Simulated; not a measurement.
# O (hcp type): how the settings move a single-point run

Aim: see which settings change the result for O (hcp type), by how much, and at what cost.

Computed with an electronic-structure code (reference: DFT, LDA, all-electron LAPW, scalar-relativistic, unless a step's input says otherwise).

1 further run of the same task is left out (it didn't finish). Runs told in other sessions of the task aren't counted.

## 1. The system as given

Symmetry: P6_3/mmc, No. 194, hexagonal system. The conventional cell has a = 2.319 Å, b = 2.319 Å, c = 2.482 Å, α = 90.00°, β = 90.00°, γ = 120.00°. O (site symmetry -6m2) has 6 O at 1.83 Å in its first shell of neighbours.

As a file:

```
O
1.0
     2.31924    0.00000    0.00000
    -1.15962    2.00852    0.00000
     0.00000    0.00000    2.48199
O
2
Direct
  0.33333 0.66667 0.25000
  0.66667 0.33333 0.75000
```

## 2. Reference

The input, input.yaml:

```yaml
crystal:
  lattice:
    - [2.3192376597, 0.0, 0.0]
    - [-1.1596188298, 2.0085187308, 0.0]
    - [0.0, 0.0, 2.4819947631]
  atoms:
    - { symbol: O, position: [0.3333333333, 0.6666666667, 0.25] }
    - { symbol: O, position: [0.6666666667, 0.3333333333, 0.75] }
kpoints:
  mp_grid: { grid: [19, 19, 11] }
scf:
  occupations: { method: fermi_dirac, width: 0.1 }
hamiltonian:
  xc: lda
  pseudopotentials: { kind: all_electron, lapw: { basis_error: 0.001 } }
output:
  forces: true
  stress: true
  eigenvalues: true
  populations: true
```

Started as:

```bash
$ dft run input.yaml --threads 1 --pin off --max-ram 2048MiB --backend cpu --events-out ev --progress --plain --runs-dir out
```

The main lines of its log:

```text
[...]
Basis set: ecut = 403.7378726477549 eV, 213 PW (Γ), exchange–correlation at level 2
[...]
k-points: 240 of 3971
[...]
SCF iter   1: F=—  HF=-4062.772556 eV  |F-HF|=—  |Δ(HF+E_count)|=         —  Δρ=3.10e-2  dr2=4.31e-2  ethr=2.70e-4  ⟨swp⟩=2.7  Hψ=21476  notcnv=0
preconditioner: auto → none  [metal: Δε(μ)=0.012 eV  Ē_g=20.916 eV  σ=0.100 eV  W_gap=0.03  n_scr=2 (ndim 8)  ℏωp=37.8 eV  f_vac=0.000  D(μ)=0.86/eV (n_scr^D=8)  sad-step TF]
SCF iter   2: F=—  HF=-4062.729651 eV  |F-HF|=—  |Δ(HF+E_count)|=   4.29e-2  Δρ=1.64e-2  dr2=1.36e-2  ethr=2.69e-4  ⟨swp⟩=2.0  Hψ=8316  notcnv=0
[...]
SCF iter   4: F=—  HF=-4062.724319 eV  |F-HF|=—  |Δ(HF+E_count)|=   7.10e-5  Δρ=1.46e-4  dr2=8.97e-7  ethr=4.67e-6  ⟨swp⟩=2.0  Hψ=8294  notcnv=0
SCF iter   5: F=-4062.724317 eV  HF=-4062.724317 eV  |F-HF|=5.36e-9  |Δ(HF+E_count)|=   2.05e-6  Δρ=2.20e-5  dr2=2.52e-8  ethr=5.61e-9  ⟨swp⟩=3.0  Hψ=9010  notcnv=0
[...]
SCF converged after 5 iterations
Free energy (F): -4062.724317 eV
[...]
E sigma→0 (E₀):  -4062.709919 eV
[...]
Fermi energy:    11.178880 eV
[...]
  P = ⅓ Tr σ = 81.0403 GPa (810.403 kbar)
[...]
```

Wall time 17 s (1 thread of Intel Xeon Platinum 8259CL at 2.50GHz (Skylake/Cascade Lake), shared host); peak memory 0.4 GiB.

## 3. Variant: mixing.algorithm msr1, mixing.beta 0.9, mixing.ndim 8

input.yaml: that of step 2 with these lines changed.

```diff
@@ -12,2 +12,3 @@
   occupations: { method: fermi_dirac, width: 0.1 }
+  mixing: { algorithm: msr1, beta: 0.9, ndim: 8 }
 hamiltonian:
```

Started as:

```bash
$ dft run input.yaml --threads 1 --pin off --max-ram 2048MiB --backend cpu --events-out ev --progress --plain --runs-dir out
```

Output:

```text
O: projections on atomic orbitals take those of the free atom 1s2 2s2 2p4, of charge +0.00 (hamiltonian.pseudopotentials.projection_atoms)
LAPW: plane waves up to 10.294 Å⁻¹, error target 1.0e-3 eV per atom; small_component_spin mean_spin; O in spheres of 0.913 Å, 8 of its electrons in bands, Dirac shells []
Engine: dft
Pseudopotentials: kind: all_electron
Pseudopotential: O, LAPW, valence charge 8, Koelling and Harmon's equation, gaussian nucleus
Functional definition: SPW92
  exchange = slater_x
  correlation = pw_c
Crystal: 2 atoms, lattice volume = 11.562 Å³
Basis set: ecut = 403.7378726477549 eV, 213 PW (Γ), exchange–correlation at level 2
Bands: 12, of which v1, the nominal top of the filled ones, is band 8 counted from 1 (7 counted from 0)
Symmetry: 24 space group operations
Space group: P63/mmc (ITA 194), of the structure as read, at distance tolerance 2.3e-5 Å
k-points: 240 of 3971
Non-local potential: O, projectors of the file, none
Initial density: superposition of atomic densities (chi_scale 0.1, normalization cell)
Initial wavefunctions: plane waves of lowest kinetic energy (no species holds an atomic orbital)
Functional: x = slater, c = lda
iter 1 solved again at ethr=2.70e-4 eV; its pass at ethr=1.00e-1 eV (dr2=4.31e-2 eV) is discarded
SCF iter   1: F=—  HF=-4062.772556 eV  |F-HF|=—  |Δ(HF+E_count)|=         —  Δρ=3.10e-2  dr2=4.31e-2  ethr=2.70e-4  ⟨swp⟩=2.7  Hψ=21476  notcnv=0
preconditioner: auto → none  [metal: Δε(μ)=0.012 eV  Ē_g=20.916 eV  σ=0.100 eV  W_gap=0.03  n_scr=2 (ndim 8)  ℏωp=37.8 eV  f_vac=0.000  D(μ)=0.86/eV (n_scr^D=8)  sad-step TF]
iter 2 solved again at ethr=1.51e-5 eV; its pass at ethr=2.69e-4 eV (dr2=2.42e-3 eV) is discarded
SCF iter   2: F=—  HF=-4062.726500 eV  |F-HF|=—  |Δ(HF+E_count)|=   4.61e-2  Δρ=6.32e-3  dr2=2.43e-3  ethr=1.51e-5  ⟨swp⟩=2.0  Hψ=14848  notcnv=0
SCF iter   3: F=—  HF=-4062.724374 eV  |F-HF|=—  |Δ(HF+E_count)|=   2.13e-3  Δρ=1.85e-3  dr2=2.15e-4  ethr=1.51e-5  ⟨swp⟩=2.0  Hψ=8291  notcnv=0
SCF iter   4: F=—  HF=-4062.724323 eV  |F-HF|=—  |Δ(HF+E_count)|=   5.05e-5  Δρ=2.22e-4  dr2=1.92e-6  ethr=1.34e-6  ⟨swp⟩=2.0  Hψ=8293  notcnv=0
SCF iter   5: F=—  HF=-4062.724317 eV  |F-HF|=—  |Δ(HF+E_count)|=   6.39e-6  Δρ=2.59e-5  dr2=2.82e-8  ethr=1.20e-8  ⟨swp⟩=2.9  Hψ=8789  notcnv=0
SCF iter   6: F=-4062.724317 eV  HF=-4062.724317 eV  |F-HF|=3.18e-12  |Δ(HF+E_count)|=   4.89e-8  Δρ=1.19e-6  dr2=4.94e-11  ethr=1.76e-10  ⟨swp⟩=2.8  Hψ=8712  notcnv=0
SCF 1 converged in 6 iterations: F = -4062.724317 eV  dr2 = 4.94e-11
SCF converged after 6 iterations
Free energy (F): -4062.724317 eV
Harris-Foulkes:  -4062.724317 eV  (|F-HF|=3.18e-12)
Internal energy: -4062.695522 eV  (E = F + TS)
E sigma→0 (E₀):  -4062.709919 eV
Entropy (-TS):   -0.028794 eV (-14.397 meV/atom)
Fermi energy:    11.178833 eV
--- Per-component energies (eV) ---
  E_band       = -1955.114349
  E_kinetic    = 4066.303430
  E_xc         = -434.829277
  E_electrostatic = -7694.169676  (all electrons and nuclei)
  E_smearing   = -0.028794  (= −TS)
  E_closure    = 0.000000  (closes the sum)
  E_atoms      = -4055.928987  (free atoms, spherical and without spin; not in F)
  Σ components = -4062.724317   (vs F -4062.724317, Δ=0.00e0)
  Basis errors (estimates in eV, not in F): energy 3.5e-4 per atom: plane waves 3.2e-4 (1.8e-4 summed), levels above the bands 6.7e-107, relativity 1.9e-9, radial functions 3.5e-5, core shells 0.0e0; eigenvalues (radial functions only) 3.8e-6; not estimated: angular momenta, meshes, grids; target (lapw.basis_error) 1.0e-3; muffin-tin radii O 0.913 Å
--- Forces (eV/Å), atoms counted from 1 ---
  atom   1  O     -0.00000000    -0.00000000     0.00000000
  atom   2  O      0.00000000     0.00000000     0.00000000
  max |Σ_I F_I| component: 4.63e-18 eV/Å
--- Stress (GPa, compression-positive) ---
       81.094958      -0.000000       0.000000
       -0.000000      81.094958       0.000000
        0.000000       0.000000      80.928740
  P = ⅓ Tr σ = 81.0396 GPa (810.396 kbar)
--- Band table (eV; the first three rows and the last of 240) ---
  k-point 0: bands = ["-493.3499", "-493.3499", "-15.0464", "-1.1105", "3.1803", "7.8991", "7.8991", "12.1873", "12.1873", "14.7563", "28.0133", "30.4871"]
  k-point 1: bands = ["-493.3499", "-493.3499", "-14.8913", "-2.0485", "3.9955", "7.9912", "7.9912", "12.1179", "12.1179", "14.5685", "28.4491", "30.6285"]
  k-point 2: bands = ["-493.3499", "-493.3499", "-14.4281", "-3.8980", "5.5037", "8.2605", "8.2605", "11.9074", "11.9074", "14.0327", "29.6659", "31.0378"]
  k-point 239: bands = ["-493.3499", "-493.3499", "-6.5136", "-6.3130", "1.2394", "1.4186", "4.9277", "6.4153", "14.5361", "14.6195", "32.7605", "33.6071"]
--- Löwdin populations: 2 sites ---
  site symbol       q [e]
     0      O      7.9830
     1      O      7.9830
  spilling = 0.002120 (of n_electrons = 16.000000)
```

Wall time 18 s (1 thread of Intel Xeon Platinum 8259CL at 2.50GHz (Skylake/Cascade Lake), shared host); peak memory 0.4 GiB.

With the changed mixing the energy agrees within 0.5 meV/atom. Cost: 6 SCF cycles against 5.

## 4. Side by side

```tsv
run	ending	energy change	pressure (GPa)	gap (eV)	force (eV/Å)	cycles	time
reference	converged	0	81.0	0.00	0.00	5	17 s
1: mixing.algorithm msr1, mixing.beta 0.9, mixing.ndim 8	converged	0.0 meV/atom	81.0	0.00	0.00	6	18 s
```

Residual by cycle in the longest SCF loop of each run; runs are numbered as in the table. The quantity is the density residual dr2, in eV.

```tsv
cycle	reference	run 1
1	0.0431	0.0431
2	0.0136	0.00243
3	7.5e-4	2.1e-4
4	9.0e-7	1.9e-6
5	2.5e-8	2.8e-8
6	-	4.9e-11
```

What this shows: The changed mixing doesn't alter the result here (within 0.5 meV/atom). Cost: 6 SCF cycles against 5. Semilocal functionals close small gaps, so the missing gap need not be the real solid's. The structure is not at rest: the sound run finds 81 GPa, so these are no properties of the relaxed crystal. 
